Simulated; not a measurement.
# Alloy of Li2O and Li2S (26 of 32 O sites exchanged), 96 atoms, part 3 of 3

PAW. The steps go on from the part before.

### Step 4. Single point with r²SCAN

File in.yaml:

```yaml
crystal:
  lattice:
    - [11.034803, 0.000000, 0.000000]
    - [0.000000, 11.034803, 0.000000]
    - [0.000000, 0.000000, 11.034803]
  atoms:
    - { symbol: Li, position: [0.378352, 0.124838, 0.126128] }
    - { symbol: Li, position: [0.360937, 0.120961, 0.606071] }
    - { symbol: Li, position: [0.380354, 0.623510, 0.122748] }
    - { symbol: Li, position: [0.386957, 0.598411, 0.608567] }
    - { symbol: Li, position: [0.866258, 0.108445, 0.156723] }
    - { symbol: Li, position: [0.897151, 0.154951, 0.658474] }
    - { symbol: Li, position: [0.877927, 0.624172, 0.122600] }
    - { symbol: Li, position: [0.858443, 0.626153, 0.637151] }
    - { symbol: Li, position: [0.129478, 0.373508, 0.127116] }
    - { symbol: Li, position: [0.043246, 0.390731, 0.643961] }
    - { symbol: Li, position: [0.124743, 0.872489, 0.129478] }
    - { symbol: Li, position: [0.122116, 0.873396, 0.627800] }
    - { symbol: Li, position: [0.630504, 0.377890, 0.113187] }
    - { symbol: Li, position: [0.572441, 0.389455, 0.579870] }
    - { symbol: Li, position: [0.634293, 0.883171, 0.134436] }
    - { symbol: Li, position: [0.623064, 0.874801, 0.623634] }
    - { symbol: Li, position: [0.143665, 0.121285, 0.399757] }
    - { symbol: Li, position: [0.104188, 0.134457, 0.861300] }
    - { symbol: Li, position: [0.139584, 0.629709, 0.362291] }
    - { symbol: Li, position: [0.120716, 0.619386, 0.866211] }
    - { symbol: Li, position: [0.645562, 0.100974, 0.359481] }
    - { symbol: Li, position: [0.618285, 0.135844, 0.871619] }
    - { symbol: Li, position: [0.619000, 0.609341, 0.389387] }
    - { symbol: Li, position: [0.633861, 0.623344, 0.855291] }
    - { symbol: Li, position: [0.125271, 0.126024, 0.130687] }
    - { symbol: Li, position: [0.132058, 0.158980, 0.627747] }
    - { symbol: Li, position: [0.124820, 0.620512, 0.120422] }
    - { symbol: Li, position: [0.089862, 0.610910, 0.606507] }
    - { symbol: Li, position: [0.639685, 0.111329, 0.130510] }
    - { symbol: Li, position: [0.624698, 0.127913, 0.621908] }
    - { symbol: Li, position: [0.628116, 0.624808, 0.124729] }
    - { symbol: Li, position: [0.624532, 0.612399, 0.624636] }
    - { symbol: Li, position: [0.435319, 0.415682, 0.373918] }
    - { symbol: Li, position: [0.373848, 0.376786, 0.865039] }
    - { symbol: Li, position: [0.375019, 0.874563, 0.373855] }
    - { symbol: Li, position: [0.373709, 0.874838, 0.872659] }
    - { symbol: Li, position: [0.907839, 0.397591, 0.412557] }
    - { symbol: Li, position: [0.909220, 0.333960, 0.867465] }
    - { symbol: Li, position: [0.860444, 0.896252, 0.365277] }
    - { symbol: Li, position: [0.873552, 0.867281, 0.878126] }
    - { symbol: Li, position: [0.382176, 0.372133, 0.119246] }
    - { symbol: Li, position: [0.318160, 0.335951, 0.609658] }
    - { symbol: Li, position: [0.376835, 0.874238, 0.124960] }
    - { symbol: Li, position: [0.372807, 0.871148, 0.622173] }
    - { symbol: Li, position: [0.881682, 0.371268, 0.132814] }
    - { symbol: Li, position: [0.818237, 0.430946, 0.626169] }
    - { symbol: Li, position: [0.860216, 0.879908, 0.136550] }
    - { symbol: Li, position: [0.872686, 0.880109, 0.625789] }
    - { symbol: Li, position: [0.370390, 0.144410, 0.386276] }
    - { symbol: Li, position: [0.371520, 0.126631, 0.869085] }
    - { symbol: Li, position: [0.392730, 0.627369, 0.390765] }
    - { symbol: Li, position: [0.371046, 0.622468, 0.865579] }
    - { symbol: Li, position: [0.888975, 0.144781, 0.399523] }
    - { symbol: Li, position: [0.861534, 0.105552, 0.895995] }
    - { symbol: Li, position: [0.886964, 0.620347, 0.406977] }
    - { symbol: Li, position: [0.856135, 0.600560, 0.860831] }
    - { symbol: Li, position: [0.184627, 0.334264, 0.388552] }
    - { symbol: Li, position: [0.125960, 0.358068, 0.856987] }
    - { symbol: Li, position: [0.121377, 0.877469, 0.379741] }
    - { symbol: Li, position: [0.121477, 0.875049, 0.877094] }
    - { symbol: Li, position: [0.668090, 0.350096, 0.350990] }
    - { symbol: Li, position: [0.647141, 0.400346, 0.834880] }
    - { symbol: Li, position: [0.631853, 0.875688, 0.364072] }
    - { symbol: Li, position: [0.623651, 0.873997, 0.875709] }
    - { symbol: S, position: [0.996342, 0.999025, 0.009838] }
    - { symbol: S, position: [0.998957, 0.008256, 0.509059] }
    - { symbol: S, position: [0.000205, 0.489908, 0.992379] }
    - { symbol: S, position: [0.502229, 0.002013, 0.000226] }
    - { symbol: S, position: [0.503431, 0.000897, 0.493393] }
    - { symbol: S, position: [0.504624, 0.499518, 0.988977] }
    - { symbol: S, position: [0.249428, 0.248854, 0.997675] }
    - { symbol: S, position: [0.248938, 0.746158, 0.998396] }
    - { symbol: S, position: [0.246394, 0.743820, 0.500979] }
    - { symbol: S, position: [0.755980, 0.250083, 0.998867] }
    - { symbol: S, position: [0.754331, 0.260355, 0.513790] }
    - { symbol: S, position: [0.749062, 0.747776, 0.000241] }
    - { symbol: S, position: [0.747652, 0.753727, 0.499044] }
    - { symbol: S, position: [0.252149, 0.002241, 0.253602] }
    - { symbol: S, position: [0.244664, 0.003547, 0.748094] }
    - { symbol: S, position: [0.262740, 0.492937, 0.259531] }
    - { symbol: S, position: [0.235482, 0.490553, 0.729514] }
    - { symbol: S, position: [0.749507, 0.005073, 0.752295] }
    - { symbol: S, position: [0.760368, 0.502608, 0.255311] }
    - { symbol: S, position: [0.010762, 0.255023, 0.269077] }
    - { symbol: S, position: [0.997727, 0.748136, 0.255736] }
    - { symbol: S, position: [0.993977, 0.747476, 0.750802] }
    - { symbol: S, position: [0.512121, 0.250133, 0.252716] }
    - { symbol: S, position: [0.491569, 0.258096, 0.732040] }
    - { symbol: S, position: [0.503475, 0.748301, 0.250169] }
    - { symbol: S, position: [0.496901, 0.746333, 0.744089] }
    - { symbol: O, position: [0.956109, 0.506799, 0.541052] }
    - { symbol: O, position: [0.502610, 0.519666, 0.492700] }
    - { symbol: O, position: [0.251071, 0.222565, 0.501191] }
    - { symbol: O, position: [0.745757, 0.994541, 0.244344] }
    - { symbol: O, position: [0.736918, 0.526053, 0.742289] }
    - { symbol: O, position: [0.014306, 0.252506, 0.754930] }
kpoints:
  mp_grid: { grid: [1, 1, 1] }
hamiltonian:
  xc: r2scan
scf:
  occupations: { method: fermi_dirac, width: 0.01 }
output:
  forces: true
  eigenvalues: true
  populations: true
  eigenstates: { kpoints: [[0, 0, 0]], e_range: [-6.0, 6.0], localisation: true }
```

On the command line:

```
> dft run in.yaml --threads 2 --pin off --max-ram 19000MiB --runs-dir r --events-out ev --progress --plain --backend cuda --devices 0, --max-vram 18GiB
```

Output:

```text
Pseudopotentials: kind: paw
Functional definition: r2SCAN
  parameter k0 = 0.174
  parameter k1 = 0.065
  parameter a1 = 4.9479
  exchange = r2scan_x(k0 = k0, k1 = k1, a1 = a1)
  correlation = r2scan_c
Crystal: 96 atoms, lattice volume = 1343.674 Å³
Basis set: ecut = 500 eV, 34049 PW (Γ), exchange–correlation on 324×324×324 points (64 copies of the dense FFT grid, shifted against one another)
Bands: 288, of which v1, the nominal top of the filled ones, is band 192 counted from 1 (191 counted from 0)
Symmetry: 1 space group operations
Space group: P1 (ITA 1), of the structure as read, at distance tolerance 1.1e-4 Å
k-points: 1
Non-local potential: Li, projectors of the file, l = 0: 3, l = 1: 2, l = 2: 1
Non-local potential: S, projectors of the file, l = 0: 2, l = 1: 2, l = 2: 2
Non-local potential: O, projectors of the file, l = 0: 2, l = 1: 2, l = 2: 1
PAW form: soft (Blöchl's): semilocal exchange-correlation on the pseudo side does not see the compensation charge
PAW frozen core: S, regenerated for the run's functional (the file was generated under x = pbe(κ = 0.804, μ = 0.2195149727645171), c = pbe(β = 0.06672455060314922))
PAW frozen core: O, regenerated for the run's functional (the file was generated under x = pbe(κ = 0.804, μ = 0.2195149727645171), c = pbe(β = 0.06672455060314922))
PAW one-centre angular grid: Li, 302 points (default); XC on 327 of its mesh's 2665 points in the sphere
PAW one-centre angular grid: S, 302 points (default); XC on 160 Gauss nodes
PAW one-centre angular grid: O, 302 points (default); XC on 160 Gauss nodes
Initial density: superposition of atomic densities (neutral atoms: chi_scale 0, normalization atom), corrected by the library's trained network
Initial wavefunctions: pseudopotential atomic-orbital guess
Functional: x = r2scan, c = r2scan; τ floored in thin density (d = 2e-4 eV/Å³)
SCF iter   1: F=—  HF=-40221.193843 eV  |F-HF|=—  |Δ(HF+E_count)|=         —  Δρ=4.52e-3  dr2=2.59e-1  dr2_τ=5.15e-1  ethr=1.77e-3  ⟨swp⟩=6.0  Hψ=1259  notcnv=0  defer=78
preconditioner: auto → Resta (q_TF=auto, 2.214 Å⁻¹)  ε∞=3.0  [insulator: Δε(μ)=3.775 eV  Ē_g=11.091 eV  σ=0.010 eV  W_gap=1.00  n_scr=250 (ndim 8)  ℏωp=15.8 eV  f_vac=0.001  D(μ)=0.00/eV (n_scr^D=0)  ε∞_Penn≈3.0]
SCF iter   2: F=—  HF=-40223.373448 eV  |F-HF|=—  |Δ(HF+E_count)|=    2.18e0  Δρ=2.78e-3  dr2=7.09e-2  dr2_τ=6.58e-3  ethr=6.75e-5  ⟨swp⟩=3.0  Hψ=532  notcnv=0  defer=92
SCF iter   3: F=—  HF=-40223.383765 eV  |F-HF|=—  |Δ(HF+E_count)|=   1.03e-2  Δρ=1.10e-3  dr2=1.74e-2  dr2_τ=1.00e-3  ethr=1.85e-5  ⟨swp⟩=2.0  Hψ=327  notcnv=0  defer=92
SCF iter   4: F=—  HF=-40223.385169 eV  |F-HF|=—  |Δ(HF+E_count)|=   1.40e-3  Δρ=3.65e-4  dr2=1.69e-3  dr2_τ=1.82e-4  ethr=4.54e-6  ⟨swp⟩=2.0  Hψ=328  notcnv=0  defer=92
SCF iter   5: F=—  HF=-40223.383166 eV  |F-HF|=—  |Δ(HF+E_count)|=   2.00e-3  Δρ=8.15e-5  dr2=7.39e-5  dr2_τ=8.11e-6  ethr=4.40e-7  ⟨swp⟩=2.0  Hψ=327  notcnv=0  defer=92
SCF iter   6: F=—  HF=-40223.386938 eV  |F-HF|=—  |Δ(HF+E_count)|=   3.77e-3  Δρ=6.64e-5  dr2=5.11e-5  dr2_τ=6.49e-6  ethr=1.93e-8  ⟨swp⟩=2.0  Hψ=324  notcnv=0  defer=92
SCF iter   7: F=—  HF=-40223.386929 eV  |F-HF|=—  |Δ(HF+E_count)|=   8.56e-6  Δρ=9.74e-6  dr2=1.51e-6  dr2_τ=7.07e-8  ethr=1.33e-8  ⟨swp⟩=2.0  Hψ=315  notcnv=0  defer=92
SCF iter   8: F=—  HF=-40223.386930 eV  |F-HF|=—  |Δ(HF+E_count)|=   6.79e-7  Δρ=2.76e-6  dr2=1.19e-7  dr2_τ=7.67e-9  ethr=3.92e-10  ⟨swp⟩=2.0  Hψ=324  notcnv=0  defer=92
SCF iter   9: F=-40223.386930 eV  HF=-40223.386930 eV  |F-HF|=4.63e-8  |Δ(HF+E_count)|=   2.16e-8  Δρ=2.36e-6  dr2=6.49e-8  dr2_τ=7.38e-9  ethr=2.60e-11  ⟨swp⟩=15.0  Hψ=1812  notcnv=0
SCF 1 converged in 9 iterations: F = -40223.386930 eV  dr2 = 6.49e-8
NSCF: frozen V_eff on 1 k-points
SCF converged after 9 iterations
Free energy (F): -40223.386930 eV
Harris-Foulkes:  -40223.386930 eV  (|F-HF|=4.63e-8)
Internal energy: -40223.386930 eV  (E = F + TS)
E sigma→0 (E₀):  -40223.386930 eV
Fermi energy:    4.187042 eV
--- Per-component energies (eV) ---
  E_band       = -5983.091257
  E_kinetic    = 5323.052851
  E_local      = -13829.195707  (includes V_loc(G=0)·N_el)
  E_nonlocal   = -1108.919727
  E_hartree    = 4461.715384
  E_xc         = -3557.736084
  E_vxc        = -4136.881359  (∫ρ·V_xc dr)
  E_paw        = -18206.084963  (= ΣΔE_a)
  E_vpaw       = -1375.263579  (= ΣTr[D̂ρ^β])
  E_aug_tail   = -0.000336  (compensation charges beyond the density's cutoff)
  E_vtau       = 220.683323  (kinetic-family band-sum trace: ∫τ·v_τ [+ j·A + Jᵃ·Aᵃ] dr)
  E_ewald      = -13303.172766
  E_core_change = -3.045581  (= ΣΔE_core)
  E_smearing   = -0.000000  (= −TS)
  E_closure    = -0.000000  (closes the sum)
  Σ components = -40223.386930   (vs F -40223.386930, Δ=0.00e0)
--- Forces (eV/Å), atoms counted from 1 ---
  atom   1  Li     0.00008961     0.00378924     0.00336769
  atom   2  Li    -0.00618995     0.02512659    -0.00721006
  atom   3  Li     0.00689917     0.00596311    -0.00039647
  atom   4  Li     0.00967256     0.01055246    -0.01325029
  atom   5  Li    -0.01108230    -0.00583621     0.00287262
  atom   6  Li     0.01246840     0.00234141     0.00161287
  atom   7  Li    -0.00012308     0.00385193     0.00960834
  atom   8  Li     0.00631774    -0.03035273    -0.00757926
  atom   9  Li     0.00213498    -0.00060682     0.00338743
  atom  10  Li     0.01080105     0.00945096     0.00391534
  atom  11  Li    -0.00003957     0.00587913     0.00566633
  atom  12  Li     0.00277513     0.00334046     0.00180671
  atom  13  Li     0.00977074     0.00051256     0.00343014
  atom  14  Li     0.00587547     0.01499768     0.00395869
  atom  15  Li     0.01363800     0.01075383     0.01650117
  atom  16  Li     0.00587116     0.00523381    -0.00287068
  atom  17  Li     0.01276739     0.02464260     0.01167042
  atom  18  Li     0.00530461     0.01948091    -0.00715675
  atom  19  Li     0.00154474     0.00582793     0.01393349
  atom  20  Li    -0.00267222     0.00507809     0.00252787
  atom  21  Li     0.00504641    -0.00387275    -0.00587025
  atom  22  Li     0.00670306     0.00256405     0.00025408
  atom  23  Li    -0.00684805     0.01036769     0.01495009
  atom  24  Li     0.01448304    -0.01328990    -0.00522895
  atom  25  Li    -0.00008679    -0.00443851    -0.00620330
  atom  26  Li    -0.01027786    -0.01131409    -0.00334494
  atom  27  Li    -0.00756214    -0.00161169    -0.00243249
  atom  28  Li    -0.00556893    -0.01718997    -0.00414902
  atom  29  Li     0.00398664    -0.00792772     0.00492830
  atom  30  Li    -0.00123417    -0.00231678    -0.00146765
  atom  31  Li    -0.00017818    -0.00086844    -0.00526404
  atom  32  Li     0.00495408    -0.00961223     0.00089960
  atom  33  Li    -0.00037406     0.01793019     0.01829921
  atom  34  Li     0.00890404     0.00012462    -0.00019969
  atom  35  Li     0.00683319     0.00602380     0.00478139
  atom  36  Li     0.00146434     0.00286867     0.00175497
  atom  37  Li    -0.00264516     0.01809797     0.01344467
  atom  38  Li     0.01507968     0.00364735     0.00346369
  atom  39  Li    -0.00827655    -0.00069066    -0.00284843
  atom  40  Li     0.00311931     0.00353475     0.00103970
  atom  41  Li    -0.00545266    -0.00754145    -0.00678573
  atom  42  Li     0.00131417    -0.01835815    -0.00932893
  atom  43  Li    -0.00198950    -0.00564572    -0.00434803
  atom  44  Li    -0.00592782    -0.00463441    -0.00067281
  atom  45  Li    -0.00639761     0.00397441    -0.00655023
  atom  46  Li     0.02191258     0.02233012    -0.00218874
  atom  47  Li    -0.00663384     0.00083213     0.00590436
  atom  48  Li    -0.00636751    -0.00366804    -0.00314992
  atom  49  Li    -0.01923372    -0.00986924     0.01360187
  atom  50  Li    -0.00263643    -0.00124173    -0.00179706
  atom  51  Li     0.00538772    -0.02157844     0.00672412
  atom  52  Li     0.00092232    -0.00278182    -0.00739866
  atom  53  Li     0.00091316    -0.00111648     0.00536285
  atom  54  Li    -0.00162957     0.00199852    -0.01095316
  atom  55  Li    -0.00734518    -0.01759937    -0.00236086
  atom  56  Li    -0.01648840     0.00153757    -0.01906237
  atom  57  Li    -0.01248961    -0.02090646     0.00288337
  atom  58  Li    -0.02659997    -0.01160620    -0.01089330
  atom  59  Li    -0.00180510    -0.00498064     0.00085254
  atom  60  Li    -0.00144362    -0.00456031    -0.00654604
  atom  61  Li    -0.01739269     0.00641843     0.00472693
  atom  62  Li    -0.00005627     0.01177364    -0.00063236
  atom  63  Li     0.00602657     0.00367909    -0.00484977
  atom  64  Li    -0.00227099    -0.00667286    -0.00779812
  atom  65  S     -0.01371159     0.01354069    -0.00063207
  atom  66  S     -0.00367855     0.00816314    -0.02361490
  atom  67  S     -0.00161249     0.00383785    -0.00598713
  atom  68  S      0.00366803    -0.00050157     0.00797736
  atom  69  S      0.00099228    -0.00252041    -0.00049466
  atom  70  S     -0.01052859    -0.00663037     0.01009306
  atom  71  S      0.00308019     0.00851640     0.00339230
  atom  72  S      0.00043544    -0.00578963     0.00497986
  atom  73  S     -0.00301945     0.00143556    -0.02048534
  atom  74  S      0.01027353    -0.01461077    -0.01648773
  atom  75  S      0.01101233     0.02009550    -0.00334401
  atom  76  S      0.00320896     0.00755882     0.00188892
  atom  77  S      0.00135633    -0.01008723     0.01037617
  atom  78  S      0.00033150     0.00139045    -0.00439806
  atom  79  S      0.00484704     0.00657278     0.00197326
  atom  80  S     -0.00657610    -0.00459536     0.02111342
  atom  81  S      0.00072140    -0.03021862    -0.01439529
  atom  82  S      0.00772361     0.00876016     0.01631507
  atom  83  S     -0.01288447    -0.02304487     0.00441027
  atom  84  S     -0.01320691    -0.00383227     0.00330622
  atom  85  S      0.01334969     0.00122675    -0.00252088
  atom  86  S     -0.01059100    -0.00650935    -0.00493173
  atom  87  S      0.00549397     0.00908925     0.01726082
  atom  88  S     -0.00038780     0.01093540    -0.00406608
  atom  89  S      0.00182550     0.00794512    -0.00018713
  atom  90  S      0.00940252    -0.00741910     0.00141246
  atom  91  O     -0.01472690    -0.00432909     0.01311593
  atom  92  O     -0.00586241    -0.02155772    -0.00513923
  atom  93  O      0.01531185     0.02226447     0.01007599
  atom  94  O      0.00319872     0.00371013    -0.01066097
  atom  95  O      0.00908657    -0.01301992    -0.00745041
  atom  96  O     -0.01620521    -0.00211002    -0.01020403
  max |Σ_I F_I| component: 1.02e-4 eV/Å
--- Band table (eV) ---
  k-point 0: bands = [... 180 lower levels ..., "1.7842", "1.7997", "1.8126", "1.8397", "1.8794", "1.8891", "1.9230", "1.9392", "1.9696", "2.2414", "2.2805", "2.3063", "6.0671", "6.1620", "6.2546", "6.4806", "7.2103", "7.2722", "7.3376", "7.5730", "7.6223", "7.7585", "7.7965", "7.8863", ... 84 higher levels ...]
--- Löwdin populations: 96 sites ---
  site symbol       q [e]
     0     Li      2.3423
     1     Li      2.3267
     2     Li      2.3437
     3     Li      2.3181
     4     Li      2.3191
     5     Li      2.3162
     6     Li      2.3438
     7     Li      2.3127
     8     Li      2.3450
     9     Li      2.2840
    10     Li      2.3436
    11     Li      2.3431
    12     Li      2.3459
    13     Li      2.3054
    14     Li      2.3234
    15     Li      2.3431
    16     Li      2.3270
    17     Li      2.3189
    18     Li      2.3311
    19     Li      2.3440
    20     Li      2.3172
    21     Li      2.3424
    22     Li      2.3227
    23     Li      2.3232
    24     Li      2.3442
    25     Li      2.3071
    26     Li      2.3410
    27     Li      2.3181
    28     Li      2.3275
    29     Li      2.3472
    30     Li      2.3433
    31     Li      2.3093
    32     Li      2.3075
    33     Li      2.3465
    34     Li      2.3447
    35     Li      2.3409
    36     Li      2.3151
    37     Li      2.3073
    38     Li      2.3214
    39     Li      2.3441
    40     Li      2.3450
    41     Li      2.3090
    42     Li      2.3417
    43     Li      2.3413
    44     Li      2.3476
    45     Li      2.2895
    46     Li      2.3258
    47     Li      2.3442
    48     Li      2.3217
    49     Li      2.3433
    50     Li      2.3266
    51     Li      2.3408
    52     Li      2.3427
    53     Li      2.3424
    54     Li      2.3222
    55     Li      2.3160
    56     Li      2.2998
    57     Li      2.3327
    58     Li      2.3448
    59     Li      2.3409
    60     Li      2.3487
    61     Li      2.3087
    62     Li      2.3300
    63     Li      2.3429
    64      S      7.1750
    65      S      7.1729
    66      S      7.1710
    67      S      7.1799
    68      S      7.1802
    69      S      7.1761
    70      S      7.1823
    71      S      7.1808
    72      S      7.1762
    73      S      7.1674
    74      S      7.1567
    75      S      7.1837
    76      S      7.1804
    77      S      7.1838
    78      S      7.1764
    79      S      7.1625
    80      S      7.1571
    81      S      7.1802
    82      S      7.1754
    83      S      7.1615
    84      S      7.1690
    85      S      7.1849
    86      S      7.1603
    87      S      7.1659
    88      S      7.1822
    89      S      7.1811
    90      O      7.3178
    91      O      7.3148
    92      O      7.3271
    93      O      7.2847
    94      O      7.3107
    95      O      7.3057
  spilling = 0.011773 (of n_electrons = 384.000000)
```

Run time: 10 s. Hardware: 1 × NVIDIA H100 80GB HBM3 with 2 threads of AMD EPYC 7R13, shared host; peak host memory 2.8 GiB.

Top filled level 2.306 eV, lowest empty level 6.067 eV: 3.76 eV apart at the Γ point alone.

The states next to the gap (eigenstates.tsv), from the top filled level:

```
level (eV)  spin  filling  atoms sharing it  main element  its share  largest atom
     -0.37  both     2.00              15.7             S       0.76    S73 (0.14)
     -0.34  both     2.00              13.5             S       0.76    S77 (0.14)
     -0.06  both     2.00              35.3             S       0.75             –
     -0.03  both     2.00              35.9             S       0.76             –
      0.00  both     2.00              34.3             S       0.77             –
      3.76  both     0.00              72.4            Li       0.77             –
      3.86  both     0.00              84.4            Li       0.77             –
      3.95  both     0.00              85.4            Li       0.77             –
```

The largest force by r²SCAN is only 0.03 eV/Å (on S81), so the positions lie close to this level's own in this cell.

### Step 5. Summary of results

What follows sums up all 3 parts. Changes of volume or cell count from the first structure of part 1.

```
             level        time   k points  top filled to lowest empty (eV)
PBEsol, relaxation  45 s (GPU)  (¼, ¼, ¼)                             3.57
             HSE06  47 s (GPU)          Γ                             4.27
            r²SCAN  10 s (GPU)          Γ                             3.76
```

| quantity | value |
| --- | --- |
| relaxation | 21 recorded steps, 4.85 eV gained |
| largest shift | 0.89 Å (Li10) |
| relaxed cell | a = 11.035 Å, b = 11.035 Å, c = 11.035 Å, α = 90.00°, β = 90.00°, γ = 90.00° |
| mean bonds | Li–O 2.024, Li–S 2.436 Å |

**In words.** The relaxation lowers the energy by 4.85 eV; the largest shift is 0.89 Å (Li10), while the volume changes by +3.6 %. The mean lengths of the listed bonds run from Li–O 2.02 Å to Li–S 2.44 Å. At the same k points, r²SCAN gives a spacing 0.51 eV smaller than the 4.27 eV of HSE06. Rows on different k points differ by sampling as well as by level. The HSE06 single point took about 4.6 times as long as the r²SCAN one on the same kind of device. With one k point the spacing samples only the states that fold onto it, so it can exceed the gap over the zone.
